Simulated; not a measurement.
**RbYSc: a trial structure relaxed**

The task: take a trial cell of RbYSc to zero force and stress.

Computed with an electronic-structure code (DFT PBE, scalar-relativistic, plane waves, PAW, unless a step's input says otherwise).

## Step 1: The system as given

Symmetry: P4/mmm, No. 123, tetragonal system. Conventional cell: a = 4.446 Å, b = 4.446 Å, c = 5.197 Å, α = 90.00°, β = 90.00°, γ = 90.00°. Rb (site symmetry 4/mmm) is surrounded by 4 Sc at 3.14 Å. Y (site symmetry 4/mmm) has 2 Sc at 2.60 Å as nearest neighbours. Sc (site symmetry 4/mmm) is surrounded by 2 Y at 2.60 Å.

Coordinates:

```cif
data_structure
_symmetry_space_group_name_H-M 'P 1'
_symmetry_Int_Tables_number 1
_cell_length_a 4.4462
_cell_length_b 4.4462
_cell_length_c 5.1969
_cell_angle_alpha 90.000
_cell_angle_beta 90.000
_cell_angle_gamma 90.000
_cell_volume 102.74
loop_
_atom_site_label
_atom_site_type_symbol
_atom_site_fract_x
_atom_site_fract_y
_atom_site_fract_z
_atom_site_occupancy
Rb1 Rb 0.00000 0.00000 0.00000 1
Y1 Y 0.50000 0.50000 0.50000 1
Sc1 Sc 0.50000 0.50000 0.00000 1
```

Recipe of the guess: random cell by space group and Wyckoff sites (P4/mmm, No. 123). Its size is a rough estimate.

## Step 2: Probe: one point on a coarse mesh

input.yaml

```yaml
crystal:
  lattice:
    - [4.44617761, 0.0, 0.0]
    - [0.0, 4.44617761, 0.0]
    - [0.0, 0.0, 5.19694429]
  atoms:
    - { symbol: Rb, position: [0.0, 0.0, 0.0] }
    - { symbol: "Y", position: [0.5, 0.5, 0.5] }
    - { symbol: Sc, position: [0.5, 0.5, 0.0] }
basis:
  ecutwfc: 420
kpoints:
  mp_grid: { grid: [4, 4, 4] }
hamiltonian:
  xc: pbe
scf:
  occupations: { method: gaussian, width: 0.1 }
  lower_state_search: "off"
output:
  forces: true
  stress: true
  eigenvalues: true
```

Run with:

```
> dft run input.yaml --threads 1 --pin off --max-ram 2560MiB --backend cpu --events-out ev --progress --plain --runs-dir out
```

What it wrote, cut to the lines that bear on the results:

```text
Warning: RAYON_NUM_THREADS=1 ignored (pool sized by the plan → 1); use --threads N
[...]
Pseudopotentials: kind: paw
Pseudopotential: Rb, paw, valence charge 9, recommended cutoff 420 eV (normal), Rb.paw
Pseudopotential: Y, paw, valence charge 11, recommended cutoff 420 eV (normal), Y.paw
Pseudopotential: Sc, paw, valence charge 11, recommended cutoff 420 eV (normal), Sc.paw
Functional definition: PBE
[...]
Crystal: 3 atoms, lattice volume = 102.736 Å³
Basis set: ecut = 420 eV, 2009 PW (Γ), exchange–correlation on 60×60×72 points (8 copies of the dense FFT grid, shifted against one another)
Bands: 20, of which v1, the nominal top of the filled ones, is band 16 counted from 1 (15 counted from 0)
Symmetry: 16 space group operations
[...]
Free energy (F): -9247.148269 eV
[...]
E sigma→0 (E₀):  -9247.134596 eV
Entropy (-TS):   -0.027345 eV (-9.115 meV/atom)
Fermi energy:    7.353060 eV
[...]
--- Forces (eV/Å), atoms counted from 1 ---
  atom   1  Rb    -0.00000000     0.00000000     0.00000000
  atom   2  Y      0.00000000    -0.00000000     0.00000000
  atom   3  Sc     0.00000000    -0.00000000     0.00000000
[...]
--- Stress (GPa, compression-positive) ---
        3.144095       0.000000       0.000000
        0.000000       3.144095       0.000000
        0.000000       0.000000      11.826156
  P = ⅓ Tr σ = 6.0381 GPa (60.381 kbar)
--- Band table (eV; the first three rows and the last of 18) ---
  k-point 0: bands = ["-41.9256", "-35.3712", "-20.8400", "-20.7043", "-20.7043", "-20.2224", "-15.3696", "-15.3696", "-15.2418", "-4.4574", "-4.4574", "-4.2352", "3.9107", "6.4186", "6.6847", "6.9198", "6.9198", "7.9742", "8.1234", "9.3861"]
[...]
```

It took 2.4 s on 1 thread of Arm Neoverse V1, shared host; peak memory 0.36 GiB.

Read-out: pressure 6.0 GPa, largest force 0.00 eV/Å, gap on this mesh none (metal). A guess like this is first relaxed loosely on the coarse mesh.

[end of part 1 of 3]
